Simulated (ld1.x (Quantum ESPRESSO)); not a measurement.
# O: generating and testing an RRKJ potential

Aim: build the potential from the settings below, then test how well it stands in for the atom: other configurations, scattering, ghost states and the plane-wave cutoff that it needs.

Program: ld1.x (Quantum ESPRESSO) 7.5. Reference atom: PBE, scalar-relativistic, spherical and spin-unpolarised. All values are calculated.

## Step 1: The atom and the settings

Typed settings, in words:

| Quantity | Value |
| --- | --- |
| element | oxygen (O, Z = 8) |
| type | norm-conserving RRKJ (Kleinman–Bylander form) |
| frozen core | [He] |
| valence charge | 6 |
| reference configuration | 2s2 2p4 |
| partial waves | 2p (bound): rc 1.65 bohr; 2s (bound): rc 0.70 bohr |
| local potential | the s channel |
| core correction | not asked for |

The outer shells as boxes (Hund's rule for the drawing; the calculation is spin-unpolarised):

```
[He] core
2s [↑↓]
2p [↑↓][↑ ][↑ ]
```

An earlier all-electron run gives the scale for the radii.

All-electron outer shells of the reference configuration (PBE, scalar-relativistic, ld1.x):

```
shell  level (eV)  outermost node (bohr)  outermost maximum (bohr)
   1s     -514.70                      –                      0.13
   2s      -23.96                   0.28                      0.87
   2p       -9.03                      –                      0.82
```

## Step 2: The generation run

Contents of O.in:

```
 &input
   title='O', zed=8., rel=1, dft='PBE', iswitch=3,
   config='[He] 2s2 2p4',
   nld=2, rlderiv=1.80, eminld=-4.0, emaxld=5.0, deld=0.02
 /
 &inputp
   pseudotype=2, tm=.false., rho0=0.005, lloc=0,
   nlcc=.false.,
   file_pseudopw='O.UPF', file_wfcaegen='ae.wfc', file_wfcncgen='nc.wfc', file_beta='beta', file_chi='chi'
 /
2
2P  2  1   4.00   0.00  1.65  1.65  0.0
2S  1  0   2.00   0.00  0.70  0.70  0.0
 &test
   configts(1)='2s2 2p4'
 /
```

Started as:

```sh
$ ld1.x < O.in > O.out
```

The output, O.out (without the banner and most projector matrices):

```text
     Program LD1 v.7.5
     --------------------------- All-electron run ----------------------------

     O
     scalar relativistic calculation

     atomic number is  8.00
     dft =PBE   lsd =0 sic =0 latt =0  beta=0.20 tr2=1.0E-14
     Exchange-correlation= PBE
                           (   1   4   3   4   0   0   0)
     mesh =1095 r(mesh) =  99.04343 a.u. xmin = -7.00 dx = 0.01250
     1 Ry =  13.60569312 eV, c = 137.03599908

     n l     nl                  e(Ry)          e(Ha)          e(eV)
     1 0     1S 1( 2.00)       -37.8295       -18.9148      -514.6969
     2 0     2S 1( 2.00)        -1.7611        -0.8806       -23.9616
     2 1     2P 1( 4.00)        -0.6637        -0.3319        -9.0308

     final scf error:  9.7E-15 reached in  23 iterations

     Etot =    -150.004152 Ry,     -75.002076 Ha,   -2040.910458 eV

     Ekin =     149.791567 Ry,      74.895784 Ha,    2038.018097 eV
     Encl =    -356.113718 Ry,    -178.056859 Ha,   -4845.173959 eV
     Eh   =      72.868749 Ry,      36.434374 Ha,     991.429835 eV
     Exc  =     -16.550750 Ry,      -8.275375 Ha,    -225.184431 eV

     normalization and overlap integrals

     s(1S/1S) =  1.000000  <r> =   0.1995  <r2> =    0.0538  r(max) =   0.1298
     s(2S/2S) =  1.000000  <r> =   1.1394  <r2> =    1.5805  r(max) =   0.8677
     s(2P/2P) =  1.000000  <r> =   1.2657  <r2> =    2.1375  r(max) =   0.8151

     ------------------------ End of All-electron run ------------------------

     --------------------- Generating NC pseudopotential ---------------------

      Generating local pot.: lloc=0, matching radius rcloc =   0.7000

      Wfc   2P  rcut= 1.641  Estimated cut-off energy=       66.05 Ry
      This function has    0 nodes for 0 < r <    1.641

     ------------------- End of pseudopotential generation -------------------

     [... the all-electron block is printed once more ...]


     Computing logarithmic derivative in   1.80278
     Computing logarithmic derivative in   1.80278
     Computing the partial wave expansion
       no projector for channel:   0
     R is outside the sphere for l=    1 j= 0.00

     ---------------------- Testing the pseudopotential ----------------------

     O
     scalar relativistic calculation

     atomic number is  8.00   valence charge is  6.00
     dft =PBE   lsd =0 sic =0 latt =0  beta=0.20 tr2=1.0E-14
     mesh =1095 r(mesh) =  99.04343 xmin = -7.00 dx = 0.01250

     n l     nl             e AE (Ry)        e PS (Ry)    De AE-PS (Ry)
     1 0     2S   1( 2.00)       -1.76114       -1.76117        0.00003
     2 1     2P   1( 4.00)       -0.66375       -0.66375        0.00000

     eps = 7.3E-15  iter = 18

     Etot =    -150.004152 Ry,     -75.002076 Ha,   -2040.910458 eV
     Etotps =   -31.093419 Ry,     -15.546709 Ha,    -423.047511 eV

     Ekin =      19.856351 Ry,       9.928176 Ha,     270.159420 eV
     Encl =     -64.821430 Ry,     -32.410715 Ha,    -881.940488 eV
     Ehrt =      26.803472 Ry,      13.401736 Ha,     364.679812 eV
     Ecxc =      -6.431983 Ry,      -3.215992 Ha,     -87.511591 eV
     Epseu=      -6.499828 Ry,      -3.249914 Ha,     -88.434664 eV

     ---------------------- End of pseudopotential test ----------------------
```

It took 0.89 s on 1 thread of Neoverse-V1, shared host. This counts the later configuration tests of the new file too.

Partial waves on a coarse radial grid (AE all-electron, PS pseudo):

| r (bohr) | 2s AE | 2s PS |
| --- | --- | --- |
| 0.082 | -0.4105 | 0.0757 |
| 0.165 | -0.3383 | 0.1589 |
| 0.248 | -0.0936 | 0.2555 |
| 0.330 | 0.1790 | 0.3694 |
| 0.413 | 0.4273 | 0.5035 |
| 0.495 | 0.6251 | 0.6446 |
| 0.578 | 0.7737 | 0.7756 |
| 0.660 | 0.8731 | 0.8732 |
| 0.742 | 0.9324 | 0.9324 |
| 0.825 | 0.9595 | 0.9595 |
| 0.908 | 0.9609 | 0.9609 |
| 0.990 | 0.9436 | 0.9436 |
| 1.072 | 0.9129 | 0.9129 |
| 1.155 | 0.8725 | 0.8725 |
| 1.238 | 0.8261 | 0.8261 |
| 1.320 | 0.7769 | 0.7769 |
| 1.402 | 0.7263 | 0.7263 |
| 1.485 | 0.6750 | 0.6750 |
| 1.568 | 0.6247 | 0.6247 |
| 1.650 | 0.5767 | 0.5767 |
| 1.733 | 0.5302 | 0.5302 |
| 1.815 | 0.4867 | 0.4867 |
| 1.898 | 0.4454 | 0.4454 |
| 1.980 | 0.4072 | 0.4072 |
| 2.062 | 0.3718 | 0.3718 |
| 2.145 | 0.3385 | 0.3385 |

## Step 3: Testing the new file in other configurations

Contents of O.test.in:

```
 &input
   title='O', zed=8., rel=1, dft='PBE', iswitch=2,
   config='[He] 2s2 2p4'
 /
 &test
   file_pseudo='O.UPF', nconf=8,
   configts(1)='2s2 2p4',
   configts(2)='2s2 2p3',
   configts(3)='2s2 2p2',
   configts(4)='2s2 2p1',
   configts(5)='2s1 2p4',
   configts(6)='2s2 2p3.5',
   configts(7)='2s2 2p4.3',
   configts(8)='2s0 2p6'
 /
```

Started as:

```sh
$ ld1.x < O.test.in > O.test.out
```

O.test.out, the pseudopotential blocks:

```text
     ---------------------- Testing the pseudopotential ----------------------

     O
     scalar relativistic calculation

     atomic number is  8.00   valence charge is  6.00
     dft =PBE   lsd =0 sic =0 latt =0  beta=0.20 tr2=1.0E-14
     mesh =1095 r(mesh) =  99.04343 xmin = -7.00 dx = 0.01250

     n l     nl             e AE (Ry)        e PS (Ry)    De AE-PS (Ry)
     1 0     2S   1( 2.00)       -1.76114       -1.76117        0.00003
     2 1     2P   1( 4.00)       -0.66375       -0.66375        0.00000

     eps = 3.2E-15  iter = 20

     Etot =    -150.004152 Ry,     -75.002076 Ha,   -2040.910457 eV
     Etotps =   -31.093419 Ry,     -15.546709 Ha,    -423.047512 eV

     Ekin =      19.856351 Ry,       9.928175 Ha,     270.159417 eV
     Encl =     -64.821430 Ry,     -32.410715 Ha,    -881.940487 eV
     Ehrt =      26.803472 Ry,      13.401736 Ha,     364.679811 eV
     Ecxc =      -6.431983 Ry,      -3.215992 Ha,     -87.511591 eV
     Epseu=      -6.499828 Ry,      -3.249914 Ha,     -88.434663 eV

     ---------------------- End of pseudopotential test ----------------------

     ---------------------- Testing the pseudopotential ----------------------

     O
     [...]
     n l     nl             e AE (Ry)        e PS (Ry)    De AE-PS (Ry)
     1 0     2S   1( 2.00)       -2.91523       -2.91741        0.00218
     2 1     2P   1( 3.00)       -1.79705       -1.78937       -0.00768  !

     eps = 5.0E-15  iter = 15

     Etot =    -148.796508 Ry,     -74.398254 Ha,   -2024.479622 eV
     Etotps =   -29.888206 Ry,     -14.944103 Ha,    -406.649764 eV
     dEtot_ae =       1.207644 Ry
     dEtot_ps =       1.205212 Ry,   Delta E=       0.002432 Ry

     [...]
     ---------------------- End of pseudopotential test ----------------------

     ---------------------- Testing the pseudopotential ----------------------

     O
     [...]
     n l     nl             e AE (Ry)        e PS (Ry)    De AE-PS (Ry)
     1 0     2S   1( 2.00)       -4.28836       -4.28097       -0.00740  !
     2 1     2P   1( 2.00)       -3.17823       -3.13645       -0.04178  !

     eps = 1.2E-15  iter = 19

     Etot =    -146.327963 Ry,     -73.163981 Ha,   -1990.893355 eV
     Etotps =   -27.441198 Ry,     -13.720599 Ha,    -373.356518 eV
     dEtot_ae =       3.676189 Ry
     dEtot_ps =       3.652221 Ry,   Delta E=       0.023969 Ry

     [...]
     ---------------------- End of pseudopotential test ----------------------

     ---------------------- Testing the pseudopotential ----------------------

     O
     [...]
     n l     nl             e AE (Ry)        e PS (Ry)    De AE-PS (Ry)
     1 0     2S   1( 2.00)       -5.84242       -5.79913       -0.04328  !
     2 1     2P   1( 1.00)       -4.77428       -4.64957       -0.12471  !

     eps = 9.8E-15  iter = 10

     Etot =    -142.368669 Ry,     -71.184335 Ha,   -1937.024424 eV
     Etotps =   -23.559965 Ry,     -11.779983 Ha,    -320.549660 eV
     dEtot_ae =       7.635483 Ry
     dEtot_ps =       7.533453 Ry,   Delta E=       0.102029 Ry

     [...]
     ---------------------- End of pseudopotential test ----------------------

     ---------------------- Testing the pseudopotential ----------------------

     O
     [...]
     n l     nl             e AE (Ry)        e PS (Ry)    De AE-PS (Ry)
     1 0     2S   1( 1.00)       -2.92540       -2.94043        0.01503  !
     2 1     2P   1( 4.00)       -1.80506       -1.81210        0.00703  !

     eps = 4.8E-15  iter = 29

     Etot =    -147.677224 Ry,     -73.838612 Ha,   -2009.250990 eV
     Etotps =   -28.760091 Ry,     -14.380045 Ha,    -391.300968 eV
     dEtot_ae =       2.326928 Ry
     dEtot_ps =       2.333328 Ry,   Delta E=      -0.006400 Ry

     [...]
     ---------------------- End of pseudopotential test ----------------------

     ---------------------- Testing the pseudopotential ----------------------

     O
     [...]
     n l     nl             e AE (Ry)        e PS (Ry)    De AE-PS (Ry)
     1 0     2S   1( 2.00)       -2.30727       -2.30902        0.00176
     2 1     2P   1( 3.50)       -1.19639       -1.19457       -0.00182

     eps = 5.9E-15  iter = 17

     Etot =    -149.542165 Ry,     -74.771082 Ha,   -2034.624804 eV
     Etotps =   -30.631741 Ry,     -15.315870 Ha,    -416.766066 eV
     dEtot_ae =       0.461987 Ry
     dEtot_ps =       0.461678 Ry,   Delta E=       0.000309 Ry

     [...]
     ---------------------- End of pseudopotential test ----------------------

     ---------------------- Testing the pseudopotential ----------------------

     O
     [...]
     n l     nl             e AE (Ry)        e PS (Ry)    De AE-PS (Ry)
     1 0     2S   1( 2.00)       -1.46858       -1.46752       -0.00107
     2 1     2P   1( 4.30)       -0.38148       -0.38155        0.00006

     eps = 6.1E-16  iter = 20

     Etot =    -150.160161 Ry,     -75.080080 Ha,   -2043.033064 eV
     Etotps =   -31.249460 Ry,     -15.624730 Ha,    -425.170559 eV
     dEtot_ae =      -0.156009 Ry
     dEtot_ps =      -0.156041 Ry,   Delta E=       0.000032 Ry

     [...]
     ---------------------- End of pseudopotential test ----------------------

     ---------------------- Testing the pseudopotential ----------------------

     O
     [...]
     n l     nl             e AE (Ry)        e PS (Ry)    De AE-PS (Ry)
     1 0     2S   1( 0.00)       -1.82640       -1.83416        0.00775  !
     2 1     2P   1( 6.00)       -0.72363       -0.73172        0.00809  !

     eps = 8.1E-15  iter = 15

     Etot =    -147.803835 Ry,     -73.901918 Ha,   -2010.973626 eV
     Etotps =   -28.893561 Ry,     -14.446780 Ha,    -393.116921 eV
     dEtot_ae =       2.200316 Ry
     dEtot_ps =       2.199858 Ry,   Delta E=       0.000459 Ry

     [...]
     ---------------------- End of pseudopotential test ----------------------
```

Excitation and ionisation energies from 2s2 2p4, with the error of the potential.

| valence configuration | charge | ΔE all-electron (eV) | error AE − PS (meV) |
| --- | --- | --- | --- |
| 2s2 2p3 | +1 | 16.431 | +33 |
| 2s2 2p2 | +2 | 50.017 | +326 |
| 2s2 2p1 | +3 | 103.886 | +1388 |
| 2s1 2p4 | +1 | 31.659 | -87 |
| 2s2 2p3.5 | +0.5 | 6.286 | +4.2 |
| 2s2 2p4.3 | -0.3 | -2.123 | +0.4 |
| 2s0 2p6 | 0 | 29.937 | +6.2 |

## Step 4: Logarithmic derivatives

Taken from the files of the generation run. The phase is arctan(r·u′/u) with u = r·R, unwrapped, with energies in Ry. A pole is an energy at which the radial function vanishes at the test radius. The pseudo phase is shifted by a multiple of π to meet the all-electron one at the reference energy. Levels narrower than the energy grid can be missing from the poles. The last column is the largest difference on the grid between −1 and +1 Ry.

| channel | radius (bohr) | reference (Ry) | poles AE | poles PS | window around the reference with phases within 0.05 rad (Ry) | largest difference near zero (rad) |
| --- | --- | --- | --- | --- | --- | --- |
| s | 1.80 | -1.76 | -0.95 | -0.95 | the whole range | 0.001 |
| p | 1.80 | -0.66 | 0.17 | 0.18 | below 2.6 | 0.008 |

Phases (rad) along the scan:

| E (Ry) | p AE | p PS | s AE | s PS |
| --- | --- | --- | --- | --- |
| -4.00 | 1.272 | 1.272 | 1.200 | 1.200 |
| -3.52 | 1.245 | 1.246 | 1.136 | 1.136 |
| -3.04 | 1.210 | 1.211 | 1.017 | 1.016 |
| -2.56 | 1.158 | 1.160 | 0.711 | 0.711 |
| -2.08 | 1.071 | 1.074 | -0.363 | -0.363 |
| -1.60 | 0.891 | 0.895 | -1.265 | -1.265 |
| -1.12 | 0.331 | 0.335 | -1.523 | -1.523 |
| -0.64 | -0.938 | -0.938 | -1.637 | -1.637 |
| -0.16 | -1.436 | -1.434 | -1.709 | -1.710 |
| 0.32 | -1.613 | -1.608 | -1.766 | -1.767 |
| 0.80 | -1.713 | -1.705 | -1.819 | -1.820 |
| 1.28 | -1.790 | -1.777 | -1.876 | -1.877 |
| 1.76 | -1.865 | -1.844 | -1.942 | -1.945 |
| 2.24 | -1.951 | -1.917 | -2.029 | -2.033 |
| 2.72 | -2.065 | -2.006 | -2.153 | -2.161 |
| 3.20 | -2.239 | -2.130 | -2.347 | -2.361 |
| 3.68 | -2.535 | -2.317 | -2.670 | -2.699 |
| 4.16 | -3.038 | -2.626 | -3.165 | -3.209 |
| 4.64 | -3.626 | -3.103 | -3.678 | -3.719 |

## Step 5: Cutoff and ghost test in a Bessel basis

This step uses the generator's waves and projectors in a separate script. Basis: spherical Bessel functions vanishing at 20 bohr, q² up to the cutoff; potential fixed at the reference.

All-electron valence levels (Ry): 2p -0.6637, 2s -1.7611. The lowest levels of each channel (Ry) by cutoff; the last column sums, over occupied levels, occupation times the distance from the level at 400 Ry. A positive value at high cutoff is not a bound level.

| cutoff (Ry) | p #1 | s #1 | d #1 | f #1 | Σ f·Δε (mRy) |
| --- | --- | --- | --- | --- | --- |
| 8 | -0.0746 | -1.5459 | 0.0792 | 0.1206 | 2787.1 |
| 15 | -0.2944 | -1.5571 | 0.0792 | 0.1206 | 1885.4 |
| 25 | -0.5507 | -1.6069 | 0.0792 | 0.1206 | 760.8 |
| 35 | -0.6475 | -1.6734 | 0.0792 | 0.1206 | 240.5 |
| 50 | -0.6635 | -1.7344 | 0.0792 | 0.1206 | 54.6 |
| 70 | -0.6637 | -1.7548 | 0.0792 | 0.1206 | 13.0 |
| 80 | -0.6637 | -1.7566 | 0.0792 | 0.1206 | 9.3 |
| 100 | -0.6637 | -1.7571 | 0.0792 | 0.1206 | 8.1 |
| 120 | -0.6638 | -1.7576 | 0.0792 | 0.1206 | 7.2 |
| 180 | -0.6638 | -1.7605 | 0.0792 | 0.1206 | 1.3 |
| 200 | -0.6638 | -1.7609 | 0.0792 | 0.1206 | 0.5 |
| 260 | -0.6638 | -1.7610 | 0.0792 | 0.1206 | 0.2 |
| 400 | -0.6638 | -1.7612 | 0.0792 | 0.1206 | 0.0 |

The sum stays within 10 mRy from 80 Ry and within 1 mRy from 200 Ry. The sum leaves out empty levels, which can need more. Ghost test: no level below the all-electron spectrum of its channel (p, s, d, f tested).

## Step 6: Summary of results

```
                                                quantity                   value
               cutoffs for 10 and 1 mRy, occupied levels        80 Ry and 200 Ry
                                            bound ghosts              none found
                            largest test error (AE − PS)  +1388 meV, for 2s2 2p1
largest phase difference near zero energy, channels read               0.008 rad
```

By total energies transferability is poor: the largest error is 1388 meV on 103.9 eV, for 2s2 2p1. That test lies far up in energy; among those under 40 eV, nearer to bonding, the largest error is 87 meV. It counts as hard, with 80 Ry needed at the looser tolerance. The slowest occupied level is 2s: taken alone it needs 180 Ry to come within 1 mRy, against 50 Ry for 2p. No bound ghost shows below the valence levels. Near zero energy the phases of the channels with partial waves agree within 0.008 rad.
